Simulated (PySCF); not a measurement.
# RbF: NMR shieldings, spin-spin couplings, relativistic core levels, part 2 of 2

PySCF 2.14.0. Atoms count from 0. Earlier steps stand in the parts before.

## 10. Spin-spin couplings: PBE0/pcJ-1 Rb:dyall-v2z, spin-free

What the job is given:

```
{"job": {"kind": "hj", "xc": "PBE0", "basis": {"default": "pcJ-1", "Rb": "dyall-v2z"}, "rel": "sf", "atoms": [1]}, "charge": 0, "multiplicity": 1}
F      0.990422    -0.177451     0.209292
Rb    -1.273708     0.100201    -0.065645
```

Method: PBE0/pcJ-1 Rb:dyall-v2z indirect spin-spin coupling, X2C without spin-orbit coupling, Gaussian nuclei, gas phase.

Output:

```text
spin-free SCF
coarse grid: 13392 points
cycle   1  E = -3080.4740535444  dE = -1.969e-01  |g| = 8.684e-01  |ddm| = 1.038e+00
cycle   2  E = -3071.8818179366  dE =  8.592e+00  |g| = 4.512e+00  |ddm| = 2.975e+00
cycle   3  E = -3080.5983645358  dE = -8.717e+00  |g| = 1.598e-01  |ddm| = 2.943e+00
cycle   4  E = -3080.6018489200  dE = -3.484e-03  |g| = 6.485e-02  |ddm| = 1.935e-01
cycle   5  E = -3080.6024152145  dE = -5.663e-04  |g| = 2.862e-02  |ddm| = 3.533e-02
cycle   6  E = -3080.6025055871  dE = -9.037e-05  |g| = 3.773e-03  |ddm| = 1.153e-02
cycle   7  E = -3080.6025072812  dE = -1.694e-06  |g| = 1.134e-03  |ddm| = 2.292e-03
final grid: 25648 points
cycle   8  E = -3080.6019094818  dE = -2.490e-06  |g| = 1.938e-03  |ddm| = 2.119e-03
cycle   9  E = -3080.6019094758  dE =  6.037e-09  |g| = 9.801e-04  |ddm| = 8.869e-04
cycle  10  E = -3080.6019095144  dE = -3.858e-08  |g| = 6.666e-04  |ddm| = 7.595e-04
cycle  11  E = -3080.6019095695  dE = -5.513e-08  |g| = 1.775e-04  |ddm| = 4.330e-04
cycle  12  E = -3080.6019095732  dE = -3.666e-09  |g| = 7.446e-06  |ddm| = 8.570e-05
converged SCF energy = -3080.6019095732
two-component SCF
cycle   1  E = -3080.6019095749  dE = -3.081e+03  |FDS-SDF| = 7.445e-06
cycle   2  E = -3080.6019095749  dE = -8.185e-12  |FDS-SDF| = 5.213e-06
converged, E = -3080.6019095749

Indirect spin-spin couplings
  i        j     bonds      J/Hz   K/1e19 T2/J   anisotropy/Hz
  1  85Rb   0  19F    1      184.57      168.48       619.9
```

It took 12 s on 1 thread of Arm Neoverse V1, shared host; peak memory 0.54 GiB.

## 11. NMR shieldings: GIAO PBE0/pcJ-1 Rb:def2-TZVP (core potentials), core potentials from Rb on, else non-relativistic

What the job is given:

```
{"job": {"kind": "hnmr", "xc": "PBE0", "basis": {"default": "pcJ-1", "Rb": "def2-TZVP"}, "rel": "ecp", "pop": false}, "charge": 0, "multiplicity": 1}
F      0.990422    -0.177451     0.209292
Rb    -1.273708     0.100201    -0.065645
```

With the program's defaults for keys left out, this is: GIAO PBE0/pcJ-1 Rb:def2-TZVP NMR shielding, scalar-relativistic core potentials on the heavy atoms, no spin-orbit coupling, gas phase.

Output:

```text
coarse grid: 13392 points
cycle   1  E = -123.7435687668  dE = -2.777e+00  |g| = 8.564e-01  |ddm| = 2.257e+00
cycle   2  E = -114.4977753255  dE =  9.246e+00  |g| = 4.495e+00  |ddm| = 3.201e+00
cycle   3  E = -123.8776889798  dE = -9.380e+00  |g| = 1.687e-01  |ddm| = 3.134e+00
cycle   4  E = -123.8816952415  dE = -4.006e-03  |g| = 8.671e-02  |ddm| = 2.704e-01
cycle   5  E = -123.8830157382  dE = -1.320e-03  |g| = 1.215e-02  |ddm| = 5.879e-02
cycle   6  E = -123.8830467895  dE = -3.105e-05  |g| = 2.022e-03  |ddm| = 1.650e-02
cycle   7  E = -123.8830473970  dE = -6.075e-07  |g| = 5.104e-04  |ddm| = 1.668e-03
final grid: 25648 points
cycle   8  E = -123.8826289486  dE = -1.528e-06  |g| = 1.198e-03  |ddm| = 2.100e-03
cycle   9  E = -123.8826285065  dE =  4.421e-07  |g| = 2.145e-03  |ddm| = 2.035e-03
cycle  10  E = -123.8826291797  dE = -6.732e-07  |g| = 4.691e-05  |ddm| = 1.153e-03
cycle  11  E = -123.8826291801  dE = -3.541e-10  |g| = 5.928e-06  |ddm| = 2.856e-05
converged SCF energy = -123.8826291801

GIAO shielding tensors (ppm)
atom      isotropic    diamagn.    paramagn.     s11        s22        s33       span
  0 F      263.833     479.768    -215.935    153.086    153.113    485.300    332.215
  1 Rb         nan         nan         nan        nan        nan        nan        nan
```

Run time: 0.86 s. Hardware: 1 thread of Arm Neoverse V1, shared host; peak memory 0.54 GiB.

An atom whose core is replaced by a potential has no meaningful shielding, so its row holds no numbers.

## 12. Shieldings side by side

| run | Rb1 | F0 | time |
| --- | --- | --- | --- |
| step 3, PBE0/pcJ-1 Rb:dyall-v2z, spin–orbit | 3639.7 | 251.0 | 16 s |
| step 6, PBE0/pcJ-1 Rb:dyall-v2z, non-relativistic | 3265.4 | 229.4 | 4.7 s |
| step 8, PBE0/pcJ-1 Rb:dyall-v2z, spin-free | 3326.1 | 248.8 | 5.6 s |
| step 9, PBE0/pcJ-1 Rb:dyall-v2z, spin-free with spin-dependent field terms | 3642.6 | 253.1 | 14 s |
| step 11, GIAO PBE0/pcJ-1 Rb:def2-TZVP (core potentials), core potentials from Rb on, else non-relativistic | – | 263.8 | 0.86 s |

## 13. Outcome

This closing draws on all 2 parts.

```
                                                                                                               quantity                                    value
                                                                                                            point group                                    Cinfv
                                                                                   rotational constants (main isotopes)                           6.17, 6.17 GHz
                                          energy from spin-orbit coupling (step 3, PBE0/pcJ-1 Rb:dyall-v2z, spin–orbit)                               -0.1135 Eh
                                                               shieldings (step 3, PBE0/pcJ-1 Rb:dyall-v2z, spin–orbit)                 F0 251.0, Rb1 3639.7 ppm
                                          energy from spin-orbit coupling (step 4, PBE0/pcJ-1 Rb:dyall-v2z, spin–orbit)                               -0.1135 Eh
                                                 largest reduced coupling (step 4, PBE0/pcJ-1 Rb:dyall-v2z, spin–orbit)  Rb1–F0: J = 181.3 Hz, K = 165·10¹⁹ T²/J
                                                 Rb1 3d5/2 binding energy (step 5, PBE0/pcJ-1 Rb:dyall-v2z, spin–orbit)                 116.3 eV, 3d3/2 117.8 eV
                                          energy from spin-orbit coupling (step 5, PBE0/pcJ-1 Rb:dyall-v2z, spin–orbit)                               -0.1135 Eh
                                                         shieldings (step 6, PBE0/pcJ-1 Rb:dyall-v2z, non-relativistic)                 F0 229.4, Rb1 3265.4 ppm
                                           largest reduced coupling (step 7, PBE0/pcJ-1 Rb:dyall-v2z, non-relativistic)  Rb1–F0: J = 162.4 Hz, K = 148·10¹⁹ T²/J
                                                                shieldings (step 8, PBE0/pcJ-1 Rb:dyall-v2z, spin-free)                 F0 248.8, Rb1 3326.1 ppm
                                shieldings (step 9, PBE0/pcJ-1 Rb:dyall-v2z, spin-free with spin-dependent field terms)                 F0 253.1, Rb1 3642.6 ppm
                                                 largest reduced coupling (step 10, PBE0/pcJ-1 Rb:dyall-v2z, spin-free)  Rb1–F0: J = 184.6 Hz, K = 168·10¹⁹ T²/J
shieldings (step 11, GIAO PBE0/pcJ-1 Rb:def2-TZVP (core potentials), core potentials from Rb on, else non-relativistic)                             F0 263.8 ppm
```

What this shows: Relaxing lowered the energy by 0.061 eV in 10 steps; the close pair that moved most is F0–Rb1, from 2.227 to 2.298 Å. In step 3, F0 has the widest tensor, 363 ppm. Couplings to heavy atoms from non-relativistic runs lack large relativistic terms. The steps not marked spin–orbit leave spin-orbit coupling out. Rb1 moves most between the runs, by 377 ppm; the labels say what changes from run to run.
